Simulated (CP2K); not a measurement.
**GFN2-xTB run of GeSiH6O (SMILES [OH][GeH2][SiH3])**

Aim: the energy change on altering one bond length of GeSiH6O at GFN2-xTB, from 2 runs. 

Program for the calculation: CP2K 2026.2.

4 further runs of the same task are left out: 2 that didn't finish, 2 set aside as unsound or not needed. Runs told in other sessions of the task aren't counted.

### 1 The system as given

GeSiH6O has 9 atoms, charge 0, and is taken as a singlet. SMILES: `[OH][GeH2][SiH3]`. The shape is that of a PBE0-D4/def2-TZVP optimisation. This is one conformer, not always the lowest.

Bond lengths: O1–Ge2 1.791 Å, Ge2–Si3 2.389 Å, O1–H4 0.960 Å, Ge2–H5 1.546 Å, Ge2–H6 1.536 Å, Si3–H7 1.488 Å, Si3–H8 1.488 Å, Si3–H9 1.486 Å. Some angles: O1–Ge2–Si3 109.9°, O1–Ge2–H5 109.2°, O1–Ge2–H6 103.6°, Si3–Ge2–H5 111.3°, Si3–Ge2–H6 113.0°, Ge2–O1–H4 112.4°, Ge2–Si3–H7 110.2°, Ge2–Si3–H8 109.3°, Ge2–Si3–H9 110.4°, H5–Ge2–H6 109.6°.

### 2 The energy at GFN2-xTB

Input file molecule.inp:

```
&GLOBAL
  PROJECT molecule
  RUN_TYPE ENERGY
  PRINT_LEVEL MEDIUM
&END
&FORCE_EVAL
  METHOD QUICKSTEP
  &DFT
    # Quickstep
    &QS
      METHOD XTB
      EPS_DEFAULT 1.0E-10
      &XTB
        GFN_TYPE TBLITE
        &TBLITE
          METHOD GFN2
        &END
        CHECK_ATOMIC_CHARGES F
      &END
    &END
    # cluster boundary conditions
    &POISSON
      PERIODIC NONE
      POISSON_SOLVER ANALYTIC
    &END
    &SCF
      SCF_GUESS ATOMIC
      EPS_SCF 1.0E-07
      MAX_SCF 150
      ADDED_MOS 4
      &DIAGONALIZATION
        ALGORITHM STANDARD
      &END
      &MIXING
        METHOD DIRECT_P_MIXING
        ALPHA 0.4
      &END
      &SMEAR ON
        METHOD FERMI_DIRAC
        ELECTRONIC_TEMPERATURE [K] 300
      &END
    &END
    &PRINT
      &MOMENTS
        PERIODIC F
        REFERENCE COM
        MAX_MOMENT 1
      &END
      &MO ON
        ENERGIES T
        OCCUPATION_NUMBERS T
        NDIGITS 6
        &EACH
          QS_SCF 0
        &END
        ADD_LAST NUMERIC
      &END
      &HIRSHFELD OFF
      &END
    &END
  &END
  # atoms, cell and kinds
  &SUBSYS
    &CELL
      ABC 14 14.5 14
      PERIODIC NONE
    &END
    &COORD
      UNIT bohr
      O     -3.1471499     1.8957732    -1.6153379
      Ge     0.1630834     1.6999976    -0.9363593
      Si     0.9936180    -1.9099462     1.6448176
      H     -3.7291855     0.5062576    -2.6248296
      H      1.6510537     1.5724411    -3.4476163
      H      0.7334027     4.2078532     0.4079919
      H      3.7529961    -2.1406818     2.1323670
      H      0.1135725    -4.2258056     0.3142615
      H     -0.3643392    -1.6933836     4.0927688
    &END
    &TOPOLOGY
      &CENTER_COORDINATES
      &END
    &END
  &END
&END
```

Started as:

```
$ OMP_NUM_THREADS=1 cp2k.psmp molecule.inp > molecule.out
```

Output:

```text
CP2K| version string:                                       CP2K version 2026.2
[...]
 GLOBAL| Method name                                                        CP2K
[...]
 GLOBAL| Run type                                                         ENERGY
[...]
                             - Atoms:                                          9
[...]
                             - Spherical basis functions:                     28
[...]
 Number of electrons:                                                         20
[...]
  *** SCF run converged in    27 steps ***
[...]
  Fermi energy:                                                -0.23919435448028
[...]
 TB_DIPOLE| Moment [Debye]          0.87607312      -2.07645423       0.34227554
 TB_DIPOLE| Derivative [a.u.]       0.00000000       0.00000000       0.00000000
[...]
 ENERGY| Total FORCE_EVAL ( QS ) energy [hartree]            -10.801812183829236
[...]
```

It took 0.22 s on 1 thread of Arm Neoverse V2, shared host.

### 3 The distorted shape

Input file molecule.inp:

```
&GLOBAL
  PROJECT molecule
  RUN_TYPE ENERGY
  PRINT_LEVEL MEDIUM
&END GLOBAL
&FORCE_EVAL
  METHOD Quickstep
  &DFT
    &QS
      METHOD XTB
      EPS_DEFAULT 1.0E-10
      &XTB
        GFN_TYPE TBLITE
        &TBLITE
          METHOD GFN2
        &END TBLITE
        CHECK_ATOMIC_CHARGES F
      &END XTB
    &END QS
    &POISSON
      PERIODIC NONE
      POISSON_SOLVER ANALYTIC
    &END POISSON
    &SCF
      SCF_GUESS ATOMIC
      EPS_SCF 1.0E-07
      MAX_SCF 150
      ADDED_MOS 4
      &DIAGONALIZATION
        ALGORITHM STANDARD
      &END DIAGONALIZATION
      &MIXING
        METHOD DIRECT_P_MIXING
        ALPHA 0.4
      &END MIXING
      &SMEAR ON
        METHOD FERMI_DIRAC
        ELECTRONIC_TEMPERATURE [K] 300
      &END SMEAR
    &END SCF
    &PRINT
      &MOMENTS
        PERIODIC F
        REFERENCE COM
        MAX_MOMENT 1
      &END MOMENTS
      &MO ON
        ENERGIES T
        OCCUPATION_NUMBERS T
        NDIGITS 6
        &EACH
          QS_SCF 0
        &END EACH
        ADD_LAST NUMERIC
      &END MO
      &HIRSHFELD OFF
      &END HIRSHFELD
    &END PRINT
  &END DFT
  &SUBSYS
    &CELL
      ABC 14.3 14.5 14.2
      PERIODIC NONE
    &END CELL
    &COORD
      UNIT bohr
      O     -2.4487052     3.5631958    -0.4039460
      Ge     0.8615280     3.3674201     0.2750326
      Si     1.6920627    -0.2425237     2.8562095
      H     -3.7291855     0.5062576    -2.6248296
      H      2.3494984     3.2398636    -2.2362244
      H      1.4318474     5.8752757     1.6193838
      H      4.4514407    -0.4732592     3.3437589
      H      0.8120172    -2.5583830     1.5256534
      H      0.3341055    -0.0259611     5.3041608
    &END COORD
    &TOPOLOGY
      &CENTER_COORDINATES
      &END CENTER_COORDINATES
    &END TOPOLOGY
  &END SUBSYS
&END FORCE_EVAL
```

Started as:

```
$ OMP_NUM_THREADS=1 cp2k.psmp -i molecule.inp -o molecule.out
```

Output:

```text
CP2K| version string:                                       CP2K version 2026.2
[...]
 GLOBAL| Method name                                                        CP2K
[...]
 GLOBAL| Run type                                                         ENERGY
[...]
                             - Atoms:                                          9
[...]
                             - Spherical basis functions:                     28
[...]
 Number of electrons:                                                         20
[...]
  *** SCF run converged in    79 steps ***
[...]
  Fermi energy:                                                -0.37208310527717
[...]
 TB_DIPOLE| Moment [Debye]          1.42423259      -2.35789059       0.76437955
 TB_DIPOLE| Derivative [a.u.]       0.00000000       0.00000000       0.00000000
[...]
 ENERGY| Total FORCE_EVAL ( QS ) energy [hartree]            -10.640511721016942
[...]
```

It took 0.3 s on 1 thread of Arm Neoverse V2, shared host.

### 4 What came out

Level: GFN2-xTB.

```
                                                         quantity          value
                                        first shape: total energy   -10.80181 Eh
           first shape: dipole moment (from atomic charges alone)         2.28 D
                                         first shape: HOMO energy      -10.29 eV
                                         first shape: LUMO energy       -5.61 eV
                                       first shape: HOMO–LUMO gap        4.68 eV
                                   first shape: dispersion energy  -12.39 kJ/mol
                                    distorted shape: total energy   -10.64051 Eh
       distorted shape: dipole moment (from atomic charges alone)         2.86 D
                                     distorted shape: HOMO energy      -10.26 eV
                                     distorted shape: LUMO energy       -9.99 eV
                                   distorted shape: HOMO–LUMO gap        0.27 eV
                               distorted shape: dispersion energy  -12.60 kJ/mol
energy change with the O1–H4 bond stretched from 0.960 to 2.111 Å       4.389 eV
```

One bond (distorted shape) is far stretched, which a spin-restricted single reference describes badly. With the O1–H4 bond stretched from 0.960 to 2.111 Å the energy rises by 4.39 eV (101 kcal/mol). The first shape isn't relaxed at this level, so the change isn't measured from a minimum. A restricted reference can't describe the breaking bond well at this length. The dipole (first shape) comes from point charges on the atoms alone, without atomic dipoles, so it is partial. The dipole (distorted shape) comes from point charges on the atoms alone, without atomic dipoles, so it is partial.
